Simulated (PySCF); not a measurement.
**C₆H₈S: runs on many settings**

Aim: see how C₆H₈S (`C=CCC(=S)C=C`) answers to the choice of functional, basis, grid and SCF options.

Computed with PySCF 2.14.0, with density-fitted response routines of our own, on a single molecule, in the gas phase or a continuum. Atoms count from 0, in the outputs and in this text.

**1. Starting geometry**

15 atoms, charge 0, multiplicity 1; geometry from: GFN2-xTB.

Bonds of the start (Å): C0–C1 1.32, C1–C2 1.50, C2–C3 1.50, C3–S4 1.64, C3–C5 1.44, C5–C6 1.33, C0–H7 1.08, C0–H8 1.08, C1–H9 1.08, C2–H10 1.09, C2–H11 1.09, C5–H12 1.08, C6–H13 1.08, C6–H14 1.08.

**2. TDDFT and polarisability: PBE0/Sadlej pVTZ in chloroform**

The job: settings as JSON, then the geometry in Å.

```
{"job": {"kind": "uv", "xc": "PBE0", "basis": "Sadlej pVTZ", "solvent": "chloroform", "nstates": 12, "ntriplets": 0, "tda": false}, "charge": 0, "multiplicity": 1}
C      0.834455     1.873016    -0.771363
C      1.163451     0.609247    -0.587044
C      0.284583    -0.560820    -0.932793
C      0.083264    -1.425148     0.276975
S      0.934763    -2.814890     0.444348
C     -0.824121    -1.026394     1.323432
C     -1.534154     0.102264     1.351395
H      1.504028     2.676088    -0.515782
H     -0.113329     2.162781    -1.196745
H      2.123469     0.343492    -0.165131
H      0.782847    -1.156449    -1.702053
H     -0.673567    -0.209865    -1.320443
H     -0.901746    -1.731285     2.141681
H     -2.185765     0.327614     2.178199
H     -1.482591     0.838338     0.568515
```

With the program's defaults for keys left out, this is: TDDFT PBE0/Sadlej pVTZ, vertical, IEF-PCM chloroform (non-equilibrium linear response), core orbitals frozen in the response.

The run is started by

```bash
$ OMP_NUM_THREADS=1 python probes_run.py task.json out
```

This one command runs all jobs of the session in turn.

The program printed:

```text
coarse grid: 13104 points
cycle   1  E = -631.1506150297  dE =  8.647e-01  |g| = 3.750e-01  |ddm| = 3.713e+01
cycle   2  E = -631.1374194828  dE =  1.320e-02  |g| = 4.543e-01  |ddm| = 7.176e+00
cycle   3  E = -631.1867379439  dE = -4.932e-02  |g| = 1.188e-01  |ddm| = 2.537e+00
cycle   4  E = -631.1901644020  dE = -3.426e-03  |g| = 4.495e-02  |ddm| = 8.567e-01
cycle   5  E = -631.1907253405  dE = -5.609e-04  |g| = 8.463e-03  |ddm| = 2.599e-01
cycle   6  E = -631.1907438086  dE = -1.847e-05  |g| = 1.879e-03  |ddm| = 6.131e-02
cycle   7  E = -631.1907444353  dE = -6.267e-07  |g| = 1.001e-03  |ddm| = 1.533e-02
final grid: 121976 points
cycle   8  E = -631.2032215979  dE = -4.999e-05  |g| = 1.081e-02  |ddm| = 1.241e+00
cycle   9  E = -631.2031624557  dE =  5.914e-05  |g| = 1.772e-02  |ddm| = 2.042e-01
cycle  10  E = -631.2032529299  dE = -9.047e-05  |g| = 2.307e-03  |ddm| = 7.989e-02
cycle  11  E = -631.2032542837  dE = -1.354e-06  |g| = 4.683e-04  |ddm| = 1.551e-02
cycle  12  E = -631.2032543347  dE = -5.104e-08  |g| = 2.131e-04  |ddm| = 4.206e-03
cycle  13  E = -631.2032543468  dE = -1.214e-08  |g| = 4.512e-05  |ddm| = 1.570e-03
cycle  14  E = -631.2032543474  dE = -5.160e-10  |g| = 1.236e-05  |ddm| = 5.505e-04
converged SCF energy = -631.2032543474

Static polarisability (au): isotropic 131.099, principal 87.285 114.595 191.418

Singlet excitations
state   eV       nm        f      main configurations
  1   2.2271    556.7   0.00045   H->L 0.99
  2   3.8807    319.5   0.01348   H-1->L 0.53, H-2->L 0.47
  3   4.5275    273.8   0.52880   H-2->L 0.51, H-1->L 0.45
  4   5.6159    220.8   0.01629   H->L+1 0.89
  5   5.6703    218.7   0.05823   H-3->L 0.75, H-4->L 0.18
  6   5.7562    215.4   0.01522   H-4->L 0.76, H-3->L 0.17
  7   5.8079    213.5   0.07770   H->L+2 0.66, H->L+3 0.15
  8   5.9625    207.9   0.01246   H->L+6 0.83
  9   6.2165    199.4   0.00084   H-6->L 0.91
 10   6.2270    199.1   0.03468   H->L+4 0.48, H->L+2 0.15, H->L+3 0.09
 11   6.3168    196.3   0.00281   H->L+3 0.62, H->L+4 0.18
 12   6.3839    194.2   0.00710   H->L+5 0.73, H->L+4 0.15
```

Run time: 47 s. Hardware: 1 thread of Intel Xeon Platinum 8488C, shared host; peak memory 1 GiB.

The orbitals next to the gap, with their largest atomic shares:

| orbital | eV | atoms |
| --- | --- | --- |
| HOMO−3 | -9.40 | C5 17 %, C2 14 %, C1 12 % |
| HOMO−2 | -7.79 | C0 26 %, C1 24 %, S4 17 % |
| HOMO−1 | -7.53 | S4 24 %, C6 18 %, C5 15 % |
| HOMO | -6.54 | S4 76 %, C3 10 %, C2 4 % |
| LUMO | -2.72 | S4 33 %, C3 27 %, C6 18 % |
| LUMO+1 | 0.04 | C0 28 %, C1 26 %, H10 7 % |
| LUMO+2 | 0.12 | H13 17 %, H7 12 %, H8 11 % |

With each of the 12 states as a Gaussian band of 0.4 eV half-width at 1/e, the curve within the window shown has maxima at 273 nm (ε 21,000), 214 nm (ε 7,400) L/(mol cm). Beyond the last state computed it falls off for lack of states. The curve at chosen wavelengths:

```json
{"nm": "185", "ε (L/mol/cm)": "655"}
{"nm": "208", "ε (L/mol/cm)": "6597"}
{"nm": "231", "ε (L/mol/cm)": "3163"}
{"nm": "254", "ε (L/mol/cm)": "10293"}
{"nm": "277", "ε (L/mol/cm)": "21006"}
{"nm": "300", "ε (L/mol/cm)": "8191"}
{"nm": "323", "ε (L/mol/cm)": "1585"}
{"nm": "346", "ε (L/mol/cm)": "385"}
{"nm": "369", "ε (L/mol/cm)": "101"}
{"nm": "392", "ε (L/mol/cm)": "21"}
{"nm": "415", "ε (L/mol/cm)": "4"}
{"nm": "438", "ε (L/mol/cm)": "2"}
{"nm": "461", "ε (L/mol/cm)": "5"}
{"nm": "485", "ε (L/mol/cm)": "9"}
{"nm": "508", "ε (L/mol/cm)": "14"}
{"nm": "531", "ε (L/mol/cm)": "17"}
{"nm": "554", "ε (L/mol/cm)": "18"}
{"nm": "577", "ε (L/mol/cm)": "18"}
{"nm": "600", "ε (L/mol/cm)": "15"}
{"nm": "623", "ε (L/mol/cm)": "13"}
{"nm": "646", "ε (L/mol/cm)": "10"}
{"nm": "669", "ε (L/mol/cm)": "8"}
{"nm": "692", "ε (L/mol/cm)": "6"}
{"nm": "715", "ε (L/mol/cm)": "4"}
{"nm": "738", "ε (L/mol/cm)": "3"}
{"nm": "761", "ε (L/mol/cm)": "2"}
```

Further results of this job:

| property | computed |
| --- | --- |
| dipole moment (D) | 4.20 |
| polarisability (Å³) | 19.43 |
| HOMO–LUMO gap (eV) | 3.82 |
| −ε(HOMO) (eV) | 6.54 |

**3. Shielding tensors: HCTH407/3-21G**

The job, as its differences from that of step 2:

```diff
@@ -1,2 +1,2 @@
-{"job": {"kind": "uv", "xc": "PBE0", "basis": "Sadlej pVTZ", "solvent": "chloroform", "nstates": 12, "ntriplets": 0, "tda": false}, "charge": 0, "multiplicity": 1}
+{"job": {"kind": "nmr", "xc": "HCTH407", "basis": "3-21G", "pop": false, "scf": {"conv": 0.001, "guess": "random", "max_cycle": 83}}, "charge": 0, "multiplicity": 1}
 C      0.834455     1.873016    -0.771363
```

Method: GIAO HCTH407/3-21G NMR shielding, non-relativistic, gas phase.

The program printed:

```text
start from random orthonormal orbitals
final grid: 121976 points
cycle   1  E = -573.2674970505  dE = -2.768e+02  |g| = 7.454e+00  |ddm| = 1.548e+02
cycle   2  E = -429.5980991342  dE =  1.437e+02  |g| = 1.034e+01  |ddm| = 6.022e+01
cycle   3  E = -612.8203310258  dE = -1.832e+02  |g| = 5.094e+00  |ddm| = 5.019e+01
cycle   4  E = -608.5771007929  dE =  4.243e+00  |g| = 6.158e+00  |ddm| = 4.066e+01
cycle   5  E = -625.9607459115  dE = -1.738e+01  |g| = 2.017e+00  |ddm| = 3.742e+01
cycle   6  E = -627.5319770589  dE = -1.571e+00  |g| = 1.478e+00  |ddm| = 4.120e+00
cycle   7  E = -628.1157927539  dE = -5.838e-01  |g| = 8.975e-01  |ddm| = 3.456e+00
cycle   8  E = -628.3392734844  dE = -2.235e-01  |g| = 3.262e-01  |ddm| = 1.265e+00
cycle   9  E = -628.3609643977  dE = -2.169e-02  |g| = 1.645e-01  |ddm| = 4.316e-01
cycle  10  E = -628.3661227301  dE = -5.158e-03  |g| = 8.947e-02  |ddm| = 2.181e-01
cycle  11  E = -628.3686154993  dE = -2.493e-03  |g| = 3.504e-02  |ddm| = 1.132e-01
cycle  12  E = -628.3688602465  dE = -2.447e-04  |g| = 2.075e-02  |ddm| = 6.454e-02
converged SCF energy = -628.3688602465

GIAO shielding tensors (ppm)
atom      isotropic    diamagn.    paramagn.     s11        s22        s33       span
  0 C      101.654     254.387    -152.732     18.665    109.645    176.653    157.987
  1 C       82.988     250.579    -167.591     -8.932     88.132    169.764    178.696
  2 C      150.847     245.533     -94.686    126.438    153.319    172.785     46.348
  3 C       -5.102     256.235    -261.338   -123.629    -57.074    165.396    289.025
  4 S     -494.498    1053.254   -1547.751  -1999.198   -108.098    623.803   2623.001
  5 C       80.038     250.698    -170.660      2.171     87.991    149.950    147.779
  6 C       98.207     254.955    -156.748     11.337     97.586    185.699    174.362
  7 H       27.636      30.054      -2.417     25.089     27.252     30.568      5.480
  8 H       27.608      31.242      -3.634     24.173     27.943     30.707      6.534
  9 H       27.149      30.732      -3.583     24.621     27.443     29.383      4.762
 10 H       28.978      33.040      -4.062     25.862     28.725     32.347      6.486
 11 H       28.539      31.659      -3.119     26.837     28.397     30.383      3.546
 12 H       26.386      31.676      -5.290     24.516     24.889     29.753      5.237
 13 H       27.186      30.227      -3.041     25.754     26.956     28.850      3.096
 14 H       27.074      31.616      -4.542     24.931     27.481     28.809      3.879
```

It took 9.8 s on 1 thread of Intel Xeon Platinum 8488C, shared host.

The run ended normally, but its values are not to be used for the molecule: the SCF threshold of 0.001 Eh is far too loose.

**4. Ultraviolet spectrum: LC-wPBE/Sadlej pVTZ**

The job, as its differences from that of step 3:

```diff
@@ -1,2 +1,2 @@
-{"job": {"kind": "nmr", "xc": "HCTH407", "basis": "3-21G", "pop": false, "scf": {"conv": 0.001, "guess": "random", "max_cycle": 83}}, "charge": 0, "multiplicity": 1}
+{"job": {"kind": "uv", "xc": "LC-wPBE", "basis": "Sadlej pVTZ", "nstates": 12, "ntriplets": 0, "tda": false, "grid": 3}, "charge": 0, "multiplicity": 1}
 C      0.834455     1.873016    -0.771363
```

Level: TDDFT LC-wPBE/Sadlej pVTZ, vertical, gas phase, core orbitals frozen in the response.

The program printed:

```text
coarse grid: 13104 points
cycle   1  E = -631.2354668186  dE =  1.273e+00  |g| = 4.872e-01  |ddm| = 3.628e+01
cycle   2  E = -631.2412251894  dE = -5.758e-03  |g| = 5.567e-01  |ddm| = 5.056e+00
cycle   3  E = -631.3168821387  dE = -7.566e-02  |g| = 5.099e-02  |ddm| = 3.053e+00
cycle   4  E = -631.3180771992  dE = -1.195e-03  |g| = 2.541e-02  |ddm| = 7.006e-01
cycle   5  E = -631.3183287634  dE = -2.516e-04  |g| = 1.213e-02  |ddm| = 2.423e-01
cycle   6  E = -631.3183951278  dE = -6.636e-05  |g| = 3.735e-03  |ddm| = 9.832e-02
cycle   7  E = -631.3184066057  dE = -1.148e-05  |g| = 1.827e-03  |ddm| = 5.599e-02
cycle   8  E = -631.3184087883  dE = -2.183e-06  |g| = 4.047e-04  |ddm| = 2.595e-02
final grid: 182056 points
cycle   9  E = -631.3302360374  dE = -7.037e-05  |g| = 7.257e-03  |ddm| = 8.034e-01
cycle  10  E = -631.3302377319  dE = -1.695e-06  |g| = 6.053e-03  |ddm| = 1.432e-01
cycle  11  E = -631.3302461674  dE = -8.435e-06  |g| = 1.050e-03  |ddm| = 3.324e-02
cycle  12  E = -631.3302464776  dE = -3.102e-07  |g| = 3.874e-04  |ddm| = 1.252e-02
cycle  13  E = -631.3302465317  dE = -5.410e-08  |g| = 1.406e-04  |ddm| = 5.966e-03
cycle  14  E = -631.3302465407  dE = -8.984e-09  |g| = 4.751e-05  |ddm| = 1.842e-03
cycle  15  E = -631.3302465424  dE = -1.720e-09  |g| = 2.124e-05  |ddm| = 7.097e-04
cycle  16  E = -631.3302465428  dE = -3.754e-10  |g| = 4.691e-06  |ddm| = 3.381e-04
converged SCF energy = -631.3302465428

Static polarisability (au): isotropic 96.589, principal 66.754 86.607 136.404

Singlet excitations
state   eV       nm        f      main configurations
  1   2.2625    548.0   0.00020   H->L 0.94
  2   4.8500    255.6   0.41123   H-1->L 0.96
  3   5.4881    225.9   0.07162   H-2->L 0.86
  4   6.0267    205.7   0.00874   H-4->L 0.86
  5   6.5035    190.6   0.06399   H->L+4 0.40, H->L+3 0.15, H->L+1 0.11
  6   6.5869    188.2   0.06587   H-3->L 0.78
  7   6.8996    179.7   0.00506   H->L+10 0.26, H->L+6 0.13, H->L+8 0.12
  8   7.0606    175.6   0.00914   H-6->L 0.55, H->L+11 0.14, H-3->L 0.10
  9   7.1131    174.3   0.00614   H->L+11 0.41, H-6->L 0.20, H->L+8 0.08
 10   7.3120    169.6   0.05063   H->L+2 0.35, H->L+5 0.17, H->L+6 0.09
 11   7.4065    167.4   0.00808   H->L+3 0.30, H->L+7 0.15
 12   7.4253    167.0   0.00362   H-1->L+1 0.40, H-1->L+4 0.17, H-1->L+2 0.09
```

Wall time 96 s (1 thread of Intel Xeon Platinum 8488C, shared host); peak memory 1.1 GiB.

This run: HOMO -9.17 eV, LUMO -0.66 eV; lowest singlet 2.26 eV.

**5. Shielding tensors: BP86/IGLO-II**

The job, as its differences from that of step 4:

```diff
@@ -1,2 +1,2 @@
-{"job": {"kind": "uv", "xc": "LC-wPBE", "basis": "Sadlej pVTZ", "nstates": 12, "ntriplets": 0, "tda": false, "grid": 3}, "charge": 0, "multiplicity": 1}
+{"job": {"kind": "nmr", "xc": "BP86", "basis": "IGLO-II", "pop": true, "scf": {"aux": "def2-qzvpp-jkfit"}}, "charge": 0, "multiplicity": 1}
 C      0.834455     1.873016    -0.771363
```

Level: GIAO BP86/IGLO-II NMR shielding, non-relativistic, gas phase.

The program printed:

```text
final grid: 121976 points
cycle   1  E = -631.5748328543  dE =  6.351e-01  |g| = 5.504e-01  |ddm| = 3.300e+00
cycle   2  E = -631.5263480093  dE =  4.848e-02  |g| = 6.909e-01  |ddm| = 1.108e+00
cycle   3  E = -631.6488666090  dE = -1.225e-01  |g| = 1.098e-01  |ddm| = 6.209e-01
cycle   4  E = -631.6493411566  dE = -4.745e-04  |g| = 9.721e-02  |ddm| = 2.111e-01
cycle   5  E = -631.6519917617  dE = -2.651e-03  |g| = 3.000e-02  |ddm| = 1.063e-01
cycle   6  E = -631.6522179664  dE = -2.262e-04  |g| = 5.997e-03  |ddm| = 2.370e-02
cycle   7  E = -631.6522141713  dE =  3.795e-06  |g| = 6.504e-03  |ddm| = 1.156e-02
cycle   8  E = -631.6522275751  dE = -1.340e-05  |g| = 9.576e-04  |ddm| = 7.547e-03
cycle   9  E = -631.6522277715  dE = -1.964e-07  |g| = 2.425e-04  |ddm| = 1.236e-03
cycle  10  E = -631.6522277866  dE = -1.505e-08  |g| = 7.374e-05  |ddm| = 2.679e-04
cycle  11  E = -631.6522277875  dE = -9.305e-10  |g| = 4.581e-05  |ddm| = 9.241e-05
cycle  12  E = -631.6522277880  dE = -5.184e-10  |g| = 1.246e-05  |ddm| = 3.745e-05
converged SCF energy = -631.6522277880

GIAO shielding tensors (ppm)
atom      isotropic    diamagn.    paramagn.     s11        s22        s33       span
  0 C       64.219     252.890    -188.671    -36.670     74.653    154.675    191.345
  1 C       36.140     254.403    -218.263    -77.781     41.038    145.164    222.945
  2 C      122.814     245.783    -122.969     95.224    125.871    147.347     52.123
  3 C      -67.252     248.245    -315.497   -210.139   -133.119    141.502    351.642
  4 S     -750.804    1059.832   -1810.636  -2442.032   -283.133    472.753   2914.784
  5 C       34.875     249.792    -214.917    -62.322     46.217    120.729    183.051
  6 C       60.478     254.664    -194.186    -46.671     62.298    165.807    212.478
  7 H       26.791      30.377      -3.586     24.263     26.443     29.666      5.403
  8 H       26.629      32.534      -5.906     23.061     26.976     29.849      6.788
  9 H       25.787      31.588      -5.800     22.684     26.039     28.639      5.955
 10 H       27.712      30.824      -3.112     24.332     28.147     30.658      6.326
 11 H       27.419      32.814      -5.395     26.479     27.381     28.399      1.920
 12 H       25.028      29.943      -4.915     21.963     22.761     30.360      8.397
 13 H       26.276      30.018      -3.742     24.097     26.082     28.649      4.552
 14 H       25.849      34.372      -8.523     23.870     26.147     27.529      3.659
```

Wall time 40 s (1 thread of Intel Xeon Platinum 8488C, shared host); peak memory 0.74 GiB.

Shifts follow as δ = σ(reference) − σ, with reference shieldings (ppm) from runs at the same level and on the same kind of geometry: ¹H TMS 32.11, ¹³C TMS 184.3. The references are single molecules in the gas phase. Atoms listed in one row are averaged.

| atoms | environment | σ (ppm) | δ (ppm) |
| --- | --- | --- | --- |
| C3 | thiocarbonyl carbon | -67.3 | 251.5 |
| C5 | alkene CH | 34.9 | 149.4 |
| C1 | alkene CH | 36.1 | 148.1 |
| C6 | terminal =CH2 carbon | 60.5 | 123.8 |
| C0 | terminal =CH2 carbon | 64.2 | 120.0 |
| C2 | allylic sp3 CH2 | 122.8 | 61.5 |
| H12 | hydrogen on an alkene CH | 25.03 | 7.08 |
| H9 | hydrogen on an alkene CH | 25.79 | 6.32 |
| H14 | hydrogen on a terminal =CH2 carbon | 25.85 | 6.26 |
| H13 | hydrogen on a terminal =CH2 carbon | 26.28 | 5.83 |
| H8 | hydrogen on a terminal =CH2 carbon | 26.63 | 5.48 |
| H7 | hydrogen on a terminal =CH2 carbon | 26.79 | 5.32 |
| H10, H11 | hydrogen on an allylic sp3 CH2 | 27.57 | 4.54 |
| S4 | thione sulfur | -751 | – |

The run also stored atomic charges by several schemes (e):

| atoms | Mulliken | IAO | Hirshfeld | ESP fit |
| --- | --- | --- | --- | --- |
| C0 | -0.18 | -0.33 | -0.10 | -0.47 |
| C1 | -0.07 | -0.12 | -0.03 | -0.08 |
| C2 | -0.25 | -0.29 | -0.07 | 0.02 |
| C3 | 0.05 | -0.05 | 0.04 | -0.02 |
| S4 | -0.18 | -0.07 | -0.11 | -0.18 |
| C5 | -0.07 | -0.14 | -0.04 | 0.10 |
| C6 | -0.13 | -0.27 | -0.06 | -0.42 |

Mayer bond orders: C0–C1 1.92, C1–C2 0.96, C2–C3 0.93, C3–S4 1.73, C3–C5 1.11, C5–C6 1.76.

[end of part 1 of 2]
